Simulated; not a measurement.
# Si3Bi: a trial structure relaxed, part 2 of 3

Where does Si3Bi go from the start given, Cu3Pd type (P4/mmm, No. 123)?

DFT PBE, scalar-relativistic, plane waves, PAW. The steps go on from the part before.

## (3) Coarse relaxation (candidate A)

Contents of input.yaml:

```yaml
crystal:
  lattice:
    - [4.1767261562, 0.0, 0.0]
    - [0.0, 4.1767261562, 0.0]
    - [0.0, 0.0, 4.1337952409]
  atoms:
    - { symbol: Si, position: [0.0, 0.5, 0.5] }
    - { symbol: Si, position: [0.5, 0.0, 0.5] }
    - { symbol: Si, position: [0.5, 0.5, 0.0] }
    - { symbol: Bi, position: [0.0, 0.0, 0.0] }
basis:
  ecutwfc: 420
kpoints:
  mp_grid: { grid: [4, 4, 4] }
hamiltonian:
  xc: pbe
scf:
  occupations: { method: gaussian, width: 0.1 }
  lower_state_search: "off"
output:
  forces: true
  stress: true
  eigenvalues: true
relax:
  adjacent_minimum: "off"
  f_tol: 0.04
  max_steps: 70
  cell: { stress_tol: 0.4 }
```

The run is started by

```sh
> dft run input.yaml --threads 1 --pin off --max-ram 2560MiB --backend cpu --events-out ev --progress --plain --runs-dir out
```

The program printed:

```text
Warning: RAYON_NUM_THREADS=1 ignored (pool sized by the plan → 1); use --threads N
Engine: dft, aarch64-unknown-linux-gnu
Pseudopotentials: kind: paw
Pseudopotential: Si, paw, valence charge 4, recommended cutoff 420 eV (normal), Si.paw
Pseudopotential: Bi, paw, valence charge 15, recommended cutoff 420 eV (normal), Bi.paw
Functional definition: PBE
  parameter kappa = 0.804
  parameter beta = 0.06672455060314922
  exchange = pbe_x(kappa = kappa, mu = beta*pi^2/3)
  correlation = pbe_c(beta = beta)
Crystal: 4 atoms, lattice volume = 72.114 Å³
Basis set: ecut = 420 eV, 1365 PW (Γ), exchange–correlation on 60×60×60 points (8 copies of the dense FFT grid, shifted against one another)
Bands: 18, of which v1, the nominal top of the filled ones, is band 14 counted from 1 (13 counted from 0)
Symmetry: 16 space group operations
Space group: P4/mmm (ITA 123), of the structure as read, at distance tolerance 4.2e-5 Å
k-points: 18 of 64
Non-local potential: Si, projectors of the file, l = 0: 2, l = 1: 2, l = 2: 2
Non-local potential: Bi, projectors of the file, l = 0: 2, l = 1: 2, l = 2: 2, l = 3: 2
PAW form: soft (Blöchl's): semilocal exchange-correlation on the pseudo side does not see the compensation charge
PAW one-centre angular grid: Si, 110 points (default); XC on 64 Gauss nodes
PAW one-centre angular grid: Bi, 590 points (default); XC on 64 Gauss nodes
Initial density: superposition of atomic densities (neutral atoms: chi_scale 0, normalization atom), corrected by the library's trained network
Initial wavefunctions: pseudopotential atomic-orbital guess
Functional: x = pbe(κ = 0.804, μ = 0.2195149727645171), c = pbe(β = 0.06672455060314922)
SCF iter   1: F=—  HF=-14300.658363 eV  |F-HF|=—  |Δ(HF+E_count)|=         —  Δρ=2.33e-3  dr2=6.79e-3  ethr=1.77e-3  ⟨swp⟩=5.9  Hψ=1727  notcnv=0
preconditioner: auto → Resta (q_TF=auto, 2.316 Å⁻¹)  ε∞=6.2  [insulator: Δε(μ)=0.096 eV  Ē_g=7.941 eV  σ=0.100 eV  W_gap=0.50  n_scr=18 (ndim 8)  ℏωp=18.0 eV  f_vac=0.000  D(μ)=4.19/eV (n_scr^D=32)  ε∞_Penn≈6.2]
SCF iter   2: F=—  HF=-14300.656251 eV  |F-HF|=—  |Δ(HF+E_count)|=   2.11e-3  Δρ=1.24e-3  dr2=1.90e-3  ethr=2.51e-5  ⟨swp⟩=1.9  Hψ=677  notcnv=0
SCF iter   3: F=—  HF=-14300.655833 eV  |F-HF|=—  |Δ(HF+E_count)|=   4.18e-4  Δρ=2.23e-4  dr2=3.70e-5  ethr=7.03e-6  ⟨swp⟩=2.0  Hψ=454  notcnv=0
SCF iter   4: F=—  HF=-14300.655814 eV  |F-HF|=—  |Δ(HF+E_count)|=   1.91e-5  Δρ=7.43e-5  dr2=3.92e-6  ethr=1.37e-7  ⟨swp⟩=2.8  Hψ=643  notcnv=0
SCF iter   5: F=—  HF=-14300.655813 eV  |F-HF|=—  |Δ(HF+E_count)|=   1.29e-6  Δρ=1.21e-5  dr2=1.17e-7  ethr=1.45e-8  ⟨swp⟩=2.8  Hψ=610  notcnv=0
SCF iter   6: F=-14300.655813 eV  HF=-14300.655813 eV  |F-HF|=6.22e-9  |Δ(HF+E_count)|=   9.60e-9  Δρ=3.94e-6  dr2=1.09e-8  ethr=3.70e-10  ⟨swp⟩=6.8  Hψ=1447  notcnv=0
SCF 1 converged in 6 iterations: F = -14300.655813 eV  dr2 = 1.09e-8
relax step   1: F+E_penalty+E_count = -14300.65581285 eV  Δ(F+E_penalty+E_count) = +0.000e0 eV  max|allowed force component| = 9.368e-30 eV/Å  Δτ_max = 0.0000 Å  P = +10.329 GPa  Ω = 72.114 Å³  (6 SCF iters, dr2 threshold 1.00e-7 eV, accepted)
Crystal: 4 atoms, lattice volume = 81.494 Å³
Basis set: ecut = 420 eV, 1591 PW (Γ), exchange–correlation on 60×60×60 points (8 copies of the dense FFT grid, shifted against one another)
Initial density: handed on by an earlier stage of this run
Initial wavefunctions: those handed on with the density
iter 1 solved again at ethr=1.23e-4 eV; its pass at ethr=3.10e-3 eV (dr2=3.32e-2 eV) is discarded
SCF iter   1: F=—  HF=-14300.942102 eV  |F-HF|=—  |Δ(HF+E_count)|=         —  Δρ=3.73e-3  dr2=3.49e-2  ethr=1.23e-4  ⟨swp⟩=1.1  Hψ=2450  notcnv=0
preconditioner: auto → Kerker (q_TF=auto, 2.270 Å⁻¹)  [metal: Δε(μ)=0.012 eV  Ē_g=7.373 eV  σ=0.100 eV  W_gap=0.07  n_scr=18 (ndim 8)  ℏωp=17.0 eV  f_vac=0.000  D(μ)=3.18/eV (n_scr^D=26)]
SCF iter   2: F=—  HF=-14300.934302 eV  |F-HF|=—  |Δ(HF+E_count)|=   7.80e-3  Δρ=2.11e-3  dr2=1.12e-2  ethr=1.23e-4  ⟨swp⟩=1.2  Hψ=327  notcnv=0
SCF iter   3: F=—  HF=-14300.930871 eV  |F-HF|=—  |Δ(HF+E_count)|=   3.43e-3  Δρ=3.48e-4  dr2=1.95e-4  ethr=4.14e-5  ⟨swp⟩=2.3  Hψ=454  notcnv=0
SCF iter   4: F=—  HF=-14300.930889 eV  |F-HF|=—  |Δ(HF+E_count)|=   1.80e-5  Δρ=8.73e-5  dr2=9.18e-6  ethr=7.24e-7  ⟨swp⟩=2.2  Hψ=475  notcnv=0
SCF iter   5: F=—  HF=-14300.930888 eV  |F-HF|=—  |Δ(HF+E_count)|=   9.06e-7  Δρ=2.32e-5  dr2=5.61e-7  ethr=3.40e-8  ⟨swp⟩=2.6  Hψ=536  notcnv=0
SCF iter   6: F=-14300.930888 eV  HF=-14300.930888 eV  |F-HF|=8.40e-10  |Δ(HF+E_count)|=   2.52e-8  Δρ=3.78e-6  dr2=1.22e-8  ethr=1.48e-9  ⟨swp⟩=5.8  Hψ=1507  notcnv=0
the search or the solves at the SCF's close seem to have found levels that the self-consistency loop had missed (the run counts 1). By its estimate they hold under 1e-12 electrons; where the run keeps them, the occupations were computed again with them
SCF 2 converged in 6 iterations: F = -14300.930888 eV  dr2 = 1.22e-8
relax step   2: F+E_penalty+E_count = -14300.93088799 eV  Δ(F+E_penalty+E_count) = -2.751e-1 eV  max|allowed force component| = 3.451e-31 eV/Å  Δτ_max = 0.0000 Å  P = -0.809 GPa  Ω = 81.494 Å³  energy of the carried Pulay correction = -1.732e-3 eV  (6 SCF iters, dr2 threshold 4.00e-7 eV, accepted)
Crystal: 4 atoms, lattice volume = 81.036 Å³
Basis set: ecut = 420 eV, 1605 PW (Γ), exchange–correlation on 60×60×60 points (8 copies of the dense FFT grid, shifted against one another)
iter 1 solved again at ethr=5.22e-6 eV; its pass at ethr=3.10e-3 eV (dr2=1.41e-3 eV) is discarded
SCF iter   1: F=—  HF=-14300.964179 eV  |F-HF|=—  |Δ(HF+E_count)|=         —  Δρ=1.00e-3  dr2=1.33e-3  ethr=5.22e-6  ⟨swp⟩=2.3  Hψ=2353  notcnv=0
preconditioner: auto → Kerker (q_TF=auto, 2.272 Å⁻¹)  [metal: Δε(μ)=0.008 eV  Ē_g=7.404 eV  σ=0.100 eV  W_gap=0.04  n_scr=18 (ndim 8)  ℏωp=17.0 eV  f_vac=0.000  D(μ)=3.14/eV (n_scr^D=26)]
SCF iter   2: F=—  HF=-14300.964021 eV  |F-HF|=—  |Δ(HF+E_count)|=   1.58e-4  Δρ=5.76e-4  dr2=3.63e-4  ethr=4.93e-6  ⟨swp⟩=1.2  Hψ=330  notcnv=0
SCF iter   3: F=—  HF=-14300.964050 eV  |F-HF|=—  |Δ(HF+E_count)|=   2.88e-5  Δρ=1.13e-4  dr2=1.38e-5  ethr=1.34e-6  ⟨swp⟩=2.3  Hψ=424  notcnv=0
SCF iter   4: F=—  HF=-14300.964049 eV  |F-HF|=—  |Δ(HF+E_count)|=   1.46e-6  Δρ=1.91e-5  dr2=4.40e-7  ethr=5.09e-8  ⟨swp⟩=2.3  Hψ=583  notcnv=0
SCF iter   5: F=-14300.964049 eV  HF=-14300.964049 eV  |F-HF|=1.04e-8  |Δ(HF+E_count)|=   5.20e-8  Δρ=6.59e-6  dr2=4.95e-8  ethr=1.48e-9  ⟨swp⟩=5.7  Hψ=1422  notcnv=0
SCF 3 converged in 5 iterations: F = -14300.964049 eV  dr2 = 4.95e-8
relax step   3: F+E_penalty+E_count = -14300.96404872 eV  Δ(F+E_penalty+E_count) = -3.316e-2 eV  max|allowed force component| = 2.169e-30 eV/Å  Δτ_max = 0.0000 Å  P = -0.344 GPa  Ω = 81.036 Å³  energy of the carried Pulay correction = -1.660e-3 eV  (5 SCF iters, dr2 threshold 4.00e-7 eV, accepted)
Crystal: 4 atoms, lattice volume = 80.417 Å³
Basis set: ecut = 420 eV, 1557 PW (Γ), exchange–correlation on 60×60×60 points (8 copies of the dense FFT grid, shifted against one another)
iter 1 solved again at ethr=4.62e-5 eV; its pass at ethr=3.10e-3 eV (dr2=1.25e-2 eV) is discarded
SCF iter   1: F=—  HF=-14301.060163 eV  |F-HF|=—  |Δ(HF+E_count)|=         —  Δρ=2.72e-3  dr2=1.27e-2  ethr=4.62e-5  ⟨swp⟩=1.6  Hψ=2269  notcnv=0
preconditioner: auto → Resta (q_TF=auto, 2.275 Å⁻¹)  ε∞=6.2  [insulator: Δε(μ)=0.216 eV  Ē_g=7.479 eV  σ=0.100 eV  W_gap=0.76  n_scr=18 (ndim 8)  ℏωp=17.1 eV  f_vac=0.000  D(μ)=0.72/eV (n_scr^D=0)  ε∞_Penn≈6.2]
SCF iter   2: F=—  HF=-14301.057499 eV  |F-HF|=—  |Δ(HF+E_count)|=   2.66e-3  Δρ=1.34e-3  dr2=2.23e-3  ethr=4.62e-5  ⟨swp⟩=1.9  Hψ=367  notcnv=0
SCF iter   3: F=—  HF=-14301.057124 eV  |F-HF|=—  |Δ(HF+E_count)|=   3.75e-4  Δρ=3.46e-4  dr2=9.58e-5  ethr=8.28e-6  ⟨swp⟩=1.9  Hψ=398  notcnv=0
SCF iter   4: F=—  HF=-14301.057206 eV  |F-HF|=—  |Δ(HF+E_count)|=   8.17e-5  Δρ=3.05e-5  dr2=7.25e-7  ethr=3.55e-7  ⟨swp⟩=2.4  Hψ=451  notcnv=0
SCF iter   5: F=-14301.057206 eV  HF=-14301.057206 eV  |F-HF|=1.06e-8  |Δ(HF+E_count)|=   1.54e-7  Δρ=6.21e-6  dr2=2.78e-8  ethr=1.48e-9  ⟨swp⟩=6.7  Hψ=1619  notcnv=0
SCF 4 converged in 5 iterations: F = -14301.057206 eV  dr2 = 2.78e-8
relax step   4: F+E_penalty+E_count = -14301.05720605 eV  Δ(F+E_penalty+E_count) = -9.316e-2 eV  max|allowed force component| = 8.875e-31 eV/Å  Δτ_max = 0.0000 Å  P = -0.736 GPa  Ω = 80.417 Å³  energy of the carried Pulay correction = -1.565e-3 eV  (5 SCF iters, dr2 threshold 4.00e-7 eV, accepted)
Crystal: 4 atoms, lattice volume = 78.661 Å³
Basis set: ecut = 420 eV, 1541 PW (Γ), exchange–correlation on 60×60×60 points (8 copies of the dense FFT grid, shifted against one another)
iter 1 solved again at ethr=3.67e-5 eV; its pass at ethr=3.10e-3 eV (dr2=9.91e-3 eV) is discarded
SCF iter   1: F=—  HF=-14301.068874 eV  |F-HF|=—  |Δ(HF+E_count)|=         —  Δρ=2.70e-3  dr2=9.95e-3  ethr=3.67e-5  ⟨swp⟩=1.8  Hψ=2242  notcnv=0
preconditioner: auto → Resta (q_TF=auto, 2.283 Å⁻¹)  ε∞=6.2  [insulator: Δε(μ)=0.211 eV  Ē_g=7.581 eV  σ=0.100 eV  W_gap=0.84  n_scr=18 (ndim 8)  ℏωp=17.3 eV  f_vac=0.000  D(μ)=1.03/eV (n_scr^D=4)  ε∞_Penn≈6.2]
SCF iter   2: F=—  HF=-14301.067055 eV  |F-HF|=—  |Δ(HF+E_count)|=   1.82e-3  Δρ=1.57e-3  dr2=2.84e-3  ethr=3.67e-5  ⟨swp⟩=1.2  Hψ=328  notcnv=0
SCF iter   3: F=—  HF=-14301.066493 eV  |F-HF|=—  |Δ(HF+E_count)|=   5.62e-4  Δρ=2.39e-4  dr2=3.91e-5  ethr=1.05e-5  ⟨swp⟩=2.2  Hψ=433  notcnv=0
SCF iter   4: F=—  HF=-14301.066635 eV  |F-HF|=—  |Δ(HF+E_count)|=   1.42e-4  Δρ=5.68e-5  dr2=2.02e-6  ethr=1.45e-7  ⟨swp⟩=2.4  Hψ=551  notcnv=0
SCF iter   5: F=-14301.066636 eV  HF=-14301.066636 eV  |F-HF|=5.01e-9  |Δ(HF+E_count)|=   4.52e-7  Δρ=9.23e-6  dr2=5.25e-8  ethr=1.48e-9  ⟨swp⟩=7.3  Hψ=1710  notcnv=0
SCF 5 converged in 5 iterations: F = -14301.066636 eV  dr2 = 5.25e-8
relax step   5: F+E_penalty+E_count = -14301.06663560 eV  Δ(F+E_penalty+E_count) = -9.430e-3 eV  max|allowed force component| = 2.169e-30 eV/Å  Δτ_max = 0.0000 Å  P = +1.031 GPa  Ω = 78.661 Å³  energy of the carried Pulay correction = -1.264e-3 eV  (5 SCF iters, dr2 threshold 4.00e-7 eV, accepted)
Crystal: 4 atoms, lattice volume = 80.162 Å³
Basis set: ecut = 420 eV, 1581 PW (Γ), exchange–correlation on 60×60×60 points (8 copies of the dense FFT grid, shifted against one another)
iter 1 solved again at ethr=6.19e-6 eV; its pass at ethr=3.10e-3 eV (dr2=1.67e-3 eV) is discarded
SCF iter   1: F=—  HF=-14301.067952 eV  |F-HF|=—  |Δ(HF+E_count)|=         —  Δρ=9.55e-4  dr2=1.75e-3  ethr=6.19e-6  ⟨swp⟩=1.7  Hψ=2280  notcnv=0
preconditioner: auto → Resta (q_TF=auto, 2.276 Å⁻¹)  ε∞=6.2  [insulator: Δε(μ)=0.117 eV  Ē_g=7.495 eV  σ=0.100 eV  W_gap=0.51  n_scr=18 (ndim 8)  ℏωp=17.1 eV  f_vac=0.000  D(μ)=1.28/eV (n_scr^D=6)  ε∞_Penn≈6.2]
SCF iter   2: F=—  HF=-14301.067571 eV  |F-HF|=—  |Δ(HF+E_count)|=   3.81e-4  Δρ=4.97e-4  dr2=3.53e-4  ethr=6.19e-6  ⟨swp⟩=1.7  Hψ=377  notcnv=0
SCF iter   3: F=—  HF=-14301.067615 eV  |F-HF|=—  |Δ(HF+E_count)|=   4.42e-5  Δρ=1.05e-4  dr2=7.65e-6  ethr=1.31e-6  ⟨swp⟩=2.2  Hψ=419  notcnv=0
SCF iter   4: F=-14301.067616 eV  HF=-14301.067616 eV  |F-HF|=2.57e-8  |Δ(HF+E_count)|=   1.06e-6  Δρ=2.18e-5  dr2=3.48e-7  ethr=1.48e-9  ⟨swp⟩=5.1  Hψ=1816  notcnv=0
SCF 6 converged in 4 iterations: F = -14301.067616 eV  dr2 = 3.48e-7
relax step   6: F+E_penalty+E_count = -14301.06761620 eV  Δ(F+E_penalty+E_count) = -9.806e-4 eV  max|allowed force component| = 2.712e-30 eV/Å  Δτ_max = 0.0000 Å  P = -0.334 GPa  Ω = 80.162 Å³  energy of the carried Pulay correction = -1.527e-3 eV  (4 SCF iters, dr2 threshold 4.00e-7 eV, accepted)
Crystal: 4 atoms, lattice volume = 80.127 Å³
iter 1 solved again at ethr=1.63e-6 eV; its pass at ethr=3.10e-3 eV (dr2=4.39e-4 eV) is discarded
SCF iter   1: F=—  HF=-14301.071372 eV  |F-HF|=—  |Δ(HF+E_count)|=         —  Δρ=5.08e-4  dr2=4.43e-4  ethr=1.63e-6  ⟨swp⟩=2.2  Hψ=2115  notcnv=0
preconditioner: auto → Resta (q_TF=auto, 2.276 Å⁻¹)  ε∞=6.2  [insulator: Δε(μ)=0.166 eV  Ē_g=7.498 eV  σ=0.100 eV  W_gap=0.76  n_scr=18 (ndim 8)  ℏωp=17.1 eV  f_vac=0.000  D(μ)=1.25/eV (n_scr^D=6)  ε∞_Penn≈6.2]
SCF iter   2: F=—  HF=-14301.071275 eV  |F-HF|=—  |Δ(HF+E_count)|=   9.75e-5  Δρ=2.62e-4  dr2=9.26e-5  ethr=1.63e-6  ⟨swp⟩=1.8  Hψ=377  notcnv=0
SCF iter   3: F=—  HF=-14301.071339 eV  |F-HF|=—  |Δ(HF+E_count)|=   6.46e-5  Δρ=5.07e-5  dr2=2.12e-6  ethr=3.43e-7  ⟨swp⟩=2.2  Hψ=426  notcnv=0
SCF iter   4: F=-14301.071339 eV  HF=-14301.071339 eV  |F-HF|=2.08e-8  |Δ(HF+E_count)|=   2.33e-8  Δρ=1.18e-5  dr2=1.17e-7  ethr=1.48e-9  ⟨swp⟩=6.8  Hψ=1700  notcnv=0
SCF 7 converged in 4 iterations: F = -14301.071339 eV  dr2 = 1.17e-7
relax step   7: F+E_penalty+E_count = -14301.07133939 eV  Δ(F+E_penalty+E_count) = -3.723e-3 eV  max|allowed force component| = 5.916e-31 eV/Å  Δτ_max = 0.0000 Å  P = -0.342 GPa  Ω = 80.127 Å³  energy of the carried Pulay correction = -1.524e-3 eV  (4 SCF iters, dr2 threshold 4.00e-7 eV, accepted)
Crystal: 4 atoms, lattice volume = 79.795 Å³
iter 1 solved again at ethr=1.57e-7 eV; its pass at ethr=3.10e-3 eV (dr2=4.23e-5 eV) is discarded
SCF iter   1: F=—  HF=-14301.071791 eV  |F-HF|=—  |Δ(HF+E_count)|=         —  Δρ=1.40e-4  dr2=3.75e-5  ethr=1.57e-7  ⟨swp⟩=3.0  Hψ=2222  notcnv=0
preconditioner: auto → Resta (q_TF=auto, 2.277 Å⁻¹)  ε∞=6.2  [insulator: Δε(μ)=0.173 eV  Ē_g=7.518 eV  σ=0.100 eV  W_gap=0.78  n_scr=18 (ndim 8)  ℏωp=17.1 eV  f_vac=0.000  D(μ)=1.21/eV (n_scr^D=4)  ε∞_Penn≈6.2]
SCF iter   2: F=—  HF=-14301.071900 eV  |F-HF|=—  |Δ(HF+E_count)|=   1.09e-4  Δρ=7.56e-5  dr2=8.27e-6  ethr=1.39e-7  ⟨swp⟩=1.5  Hψ=349  notcnv=0
SCF iter   3: F=-14301.071898 eV  HF=-14301.071898 eV  |F-HF|=2.18e-9  |Δ(HF+E_count)|=   1.72e-6  Δρ=1.53e-5  dr2=1.45e-7  ethr=1.48e-9  ⟨swp⟩=5.0  Hψ=1664  notcnv=0
SCF 8 converged in 3 iterations: F = -14301.071898 eV  dr2 = 1.45e-7
relax step   8: F+E_penalty+E_count = -14301.07189796 eV  Δ(F+E_penalty+E_count) = -5.586e-4 eV  max|allowed force component| = 5.916e-31 eV/Å  Δτ_max = 0.0000 Å  P = -0.045 GPa  Ω = 79.795 Å³  energy of the carried Pulay correction = -1.465e-3 eV  (3 SCF iters, dr2 threshold 4.00e-7 eV, accepted)
Basis set: ecut = 420 eV, 1581 PW (Γ), exchange–correlation on 64×64×54 points (8 copies of the dense FFT grid, shifted against one another)
Initial wavefunctions: pseudopotential atomic-orbital guess (no wavefunctions were taken with the density)
iter 1 solved again at ethr=2.42e-7 eV; its pass at ethr=3.10e-3 eV (dr2=6.53e-5 eV) is discarded
SCF iter   1: F=—  HF=-14301.075053 eV  |F-HF|=—  |Δ(HF+E_count)|=         —  Δρ=9.36e-4  dr2=1.74e-5  ethr=2.42e-7  ⟨swp⟩=3.3  Hψ=2721  notcnv=0
SCF iter   2: F=—  HF=-14301.076642 eV  |F-HF|=—  |Δ(HF+E_count)|=   1.59e-3  Δρ=4.74e-4  dr2=4.50e-6  ethr=6.45e-8  ⟨swp⟩=1.9  Hψ=404  notcnv=0
SCF iter   3: F=—  HF=-14301.077236 eV  |F-HF|=—  |Δ(HF+E_count)|=   5.95e-4  Δρ=4.21e-6  dr2=3.89e-9  ethr=1.67e-8  ⟨swp⟩=2.1  Hψ=465  notcnv=0
SCF iter   4: F=—  HF=-14301.077207 eV  |F-HF|=—  |Δ(HF+E_count)|=   2.90e-5  Δρ=1.46e-6  dr2=6.20e-10  ethr=9.48e-12  ⟨swp⟩=6.4  Hψ=1604  notcnv=0
SCF iter   5: F=-14301.077207 eV  HF=-14301.077207 eV  |F-HF|=3.64e-12  |Δ(HF+E_count)|=   1.59e-9  Δρ=2.01e-7  dr2=1.84e-11  ethr=2.30e-12  ⟨swp⟩=2.4  Hψ=1155  notcnv=0
SCF 9 converged in 5 iterations: F = -14301.077207 eV  dr2 = 1.84e-11
relax step   9: F+E_penalty+E_count = -14301.07720731 eV  Δ(F+E_penalty+E_count) = -5.309e-3 eV  max|allowed force component| = 9.121e-31 eV/Å  Δτ_max = 0.0000 Å  P = +0.043 GPa  Ω = 79.795 Å³  stress off target by 5.56e-2 GPa  SCF on the basis re-selected at this cell (its energy is not comparable with the rows above)  (5 SCF iters)
basis re-selected at this cell: Δ(F+E_penalty+E_count) = -5.309e-3 eV, ΔP = +0.088 GPa vs the last step (what re-selecting the basis moved, of the pressure what is left beyond the Pulay correction that the steps carried, after the strain that the cell walked since its last selection, with what the two solves' SCF thresholds leave and, on support functions, any second-order correction that the steps lacked; it is no measure of the basis error at this ecutwfc). The dense FFT grid was sized anew with the basis: this SCF ran on 32×32×27 points, the steps before it on 30×30×30, so part of this shift can come from that change (see relax.cell in the input reference). This SCF's stress stands 5.56e-2 GPa from its target on what of the cell is left free (relax.cell.stress_tol is 4.00e-1 GPa) and its largest allowed force component is 9.12e-31 eV/Å (relax.f_tol is 4.00e-2 eV/Å): within both
SCF converged after 5 iterations
Free energy (F): -14301.077207 eV
Harris-Foulkes:  -14301.077207 eV  (|F-HF|=3.64e-12)
Internal energy: -14301.071156 eV  (E = F + TS)
E sigma→0 (E₀):  -14301.074182 eV
Entropy (-TS):   -0.006052 eV (-1.513 meV/atom)
Fermi energy:    10.435313 eV
--- Per-component energies (eV) ---
  E_band       = -45.781581
  E_kinetic    = 416.679279
  E_local      = -1692.970311  (includes V_loc(G=0)·N_el)
  E_nonlocal   = 638.623966
  E_hartree    = 583.415070
  E_xc         = -316.251680
  E_vxc        = -283.501834  (∫ρ·V_xc dr)
  E_paw        = -12199.168780  (= ΣΔE_a)
  E_vpaw       = -291.442278  (= ΣTr[D̂ρ^β])
  E_aug_tail   = -0.000393  (compensation charges beyond the density's cutoff)
  E_ewald      = -1731.398307
  E_smearing   = -0.006052  (= −TS)
  E_closure    = -0.000000  (closes the sum)
  Σ components = -14301.077207   (vs F -14301.077207, Δ=0.00e0)
--- Forces (eV/Å), atoms counted from 1 ---
  atom   1  Si    -0.00000000    -0.00000000     0.00000000
  atom   2  Si     0.00000000     0.00000000     0.00000000
  atom   3  Si     0.00000000     0.00000000     0.00000000
  atom   4  Bi    -0.00000000     0.00000000     0.00000000
  max |Σ_I F_I| component: 1.08e-30 eV/Å
--- Stress (GPa, compression-positive) ---
        0.055599       0.000000       0.000000
        0.000000       0.055599       0.000000
        0.000000       0.000000       0.018011
  P = ⅓ Tr σ = 0.0431 GPa (0.431 kbar)
--- Band table (eV; the first three rows and the last of 18) ---
  k-point 0: bands = ["-12.8973", "-12.8851", "-12.8581", "-12.8580", "-12.8580", "-3.5260", "2.6464", "4.2548", "4.9244", "4.9244", "7.1313", "7.4099", "10.3449", "10.3449", "12.5055", "13.1998", "13.5765", "14.0495"]
  k-point 1: bands = ["-12.8822", "-12.8730", "-12.8730", "-12.8576", "-12.8567", "-2.9085", "2.3325", "3.9608", "4.6848", "5.6185", "5.6185", "10.2238", "10.3013", "10.8810", "10.8810", "10.9905", "11.0212", "11.0212"]
  k-point 2: bands = ["-12.8879", "-12.8879", "-12.8792", "-12.8553", "-12.8180", "-1.7119", "0.3135", "4.2275", "5.3343", "7.3758", "7.3758", "7.9643", "7.9643", "8.2312", "8.6474", "12.8667", "12.8667", "12.9161"]
  k-point 17: bands = ["-12.8946", "-12.8946", "-12.8625", "-12.8625", "-12.8115", "-0.5965", "3.2788", "3.2788", "3.3757", "3.9840", "4.3810", "4.3810", "5.0824", "13.8777", "14.6465", "14.9426", "14.9426", "16.6860"]
--- Relaxed structure (8 steps of the walk, 8 accepted, 1 SCFs on fresh bases) ---
  F+E_penalty+E_count = -14301.07720731 eV   max|allowed force component| = 9.121e-31 eV/Å   (the final SCF, on the basis selected at the relaxed cell)
  cell:  # Å, volume = 79.7945 Å³
    - [4.608674362544514, -1.2078588433363486e-35, 0.0]
    - [-1.3648804929700738e-33, 4.608674362544514, 0.0]
    - [0.0, 0.0, 3.7568267475483514]
  atoms:
    - { symbol: Si, position: [-4.4431125729261664e-33, 0.5, 0.49999999999999994] }
    - { symbol: Si, position: [0.5, 5.868006734955092e-36, 0.49999999999999994] }
    - { symbol: Si, position: [0.5, 0.5, 0.0] }
    - { symbol: Bi, position: [4.1384180822084474e-33, -3.8040725675309593e-34, 0.0] }
```

Run time: 13 s. Hardware: 1 thread of Arm Neoverse V2, shared host; peak memory 0.33 GiB.

Step by step:

| step | energy from step 1 (eV/cell) | largest force component (eV/Å) | pressure (GPa) | volume (Å³) |
| --- | --- | --- | --- | --- |
| 1 | 0.0000 | 0.0000 | 10.33 | 72.11 |
| 2 | -0.2751 | 0.0000 | -0.81 | 81.49 |
| 3 | -0.3082 | 0.0000 | -0.34 | 81.04 |
| 4 | -0.4014 | 0.0000 | -0.74 | 80.42 |
| 5 | -0.4108 | 0.0000 | 1.03 | 78.66 |
| 6 | -0.4118 | 0.0000 | -0.33 | 80.16 |
| 7 | -0.4155 | 0.0000 | -0.34 | 80.13 |
| 8 | -0.4161 | 0.0000 | -0.04 | 79.79 |
| 9 | -0.4214 | 0.0000 | 0.04 | 79.79 |

Step 1 is the start. Step 9 repeats the geometry before it on a plane-wave basis chosen anew for that cell, so its energy need not be comparable with the rows above.

|  | before | after | change |
| --- | --- | --- | --- |
| a (Å) | 4.177 | 4.609 | +10.3 % |
| b (Å) | 4.177 | 4.609 | +10.3 % |
| c (Å) | 4.134 | 3.757 | -9.1 % |
| volume (Å³/atom) | 18.03 | 19.95 | +10.7 % |
| shortest distance (Å) | 2.938 | 2.973 | +1.2 % |
| space group (0.01 Å) | P4/mmm | P4/mmm | same |

Forces and stress were held to the start's 16 operations: a distortion of lower symmetry was not tested.

[end of part 2 of 3]
